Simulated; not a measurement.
A first try at an atomisation energy of CH₈AsB, SMILES C[BH2-][AsH3+], using the program's Python interface.

The script, `run_tae.py`:
```python
# -*- coding: utf-8 -*-
from collections import Counter

import dft as az
from ase import Atoms

BASIS = "cc-pVDZ"
LEVEL = "ccsd_t"


def energy(molecule, charge=0, unpaired=0):
    calc = molecule.calculation().basis(gaussian=BASIS).correlation(LEVEL)
    if charge:
        calc = calc.charge(charge)
    if unpaired:
        calc = calc.spin("collinear", total=unpaired)
    return calc.run(threads=1, backend="cpu").report()["free_energy_ev"]

atoms = Atoms(["C", "B", "As", "H", "H", "H", "H", "H", "H", "H", "H"], positions=[
    (-1.2739, 0.6659, 0.0417),
    (-0.3365, -0.6054, 0.2882),
    (1.5862, -0.1778, -0.283),
    (-2.312, 0.4271, 0.353),
    (-0.9042, 1.5268, 0.6367),
    (-1.2691, 0.9335, -1.0354),
    (-0.3475, -0.8925, 1.4447),
    (-0.7388, -1.5288, -0.3486),
    (1.3805, 0.1556, -1.7969),
    (1.9162, 1.0265, 0.6581),
    (2.2992, -1.5309, 0.0414),
])
molecule = az.Crystal.molecule_from_ase(atoms)

unpaired = {"C": 2, "B": 1, "As": 3, "H": 1}
counts = Counter(site.symbol for site in molecule.cartesian_sites)
atom_energy = {s: energy(az.Crystal.molecule().atom(s, (0, 0, 0)), 0, unpaired[s]) for s in counts}
whole = energy(molecule, 0, 0)
for s, e in atom_energy.items():
    print(f"{s:2s} x{counts[s]}  {e:14.5f} eV")
print(f"CH8AsB: {whole:.5f} eV")
split = sum(counts[s] * e for s, e in atom_energy.items()) - whole
print(f"atomisation energy (no zero-point term): {96.485332 * split:.1f} kJ/mol, {split / sum(counts.values()):.3f} eV an atom")
```

Output of `python run_tae.py`:
```text
Traceback (most recent call last):
  File "run_tae.py", line 36, in <module>
    atom_energy = {s: energy(az.Crystal.molecule().atom(s, (0, 0, 0)), 0, unpaired[s]) for s in counts}
                      ~~~~~~^^^^^^^^^^^^^^^^^^^^^^^^^^^^^^^^^^^^^^^^^^^^^^^^^^^^^^^^^^
  File "run_tae.py", line 17, in energy
    return calc.run(threads=1, backend="cpu").report()["free_energy_ev"]
           ~~~~~~~~~~~~~~~~~~~~~~~~~~~~~~~~~~~~~~~~~^^
TypeError: 'dict' object is not callable
```

Why does it end like this?

The fault: report is a dict, not a method. Mended:

```diff
--- before
+++ after
@@ -16,3 +16,3 @@
         calc = calc.spin("collinear", total=unpaired)
-    return calc.run(threads=1, backend="cpu").report()["free_energy_ev"]
+    return calc.run(threads=1, backend="cpu").report["free_energy_ev"]
```

The mended script runs so:

```console
$ python run_tae.py
C  x1     -1027.51219 eV
B  x1      -669.11186 eV
As x1    -60797.09178 eV
H  x8       -13.58606 eV
CH8AsB: -62634.34607 eV
atomisation energy (no zero-point term): 3081.9 kJ/mol, 2.904 eV an atom
```

Notes:
- Total energies depend on the basis set; only differences at equal settings carry meaning.
- The geometry is a force-field or estimated start, not a minimum of this method, and the basis set is short of its limit. All parts are taken at fixed geometry, without zero-point energy.
- In double-zeta sets correlated atomisation energies come out some 10 to 15 % low.
- Finished in 11 s on 1 thread of Arm Neoverse V2, with other jobs on the host, peak memory 0.44 GiB.
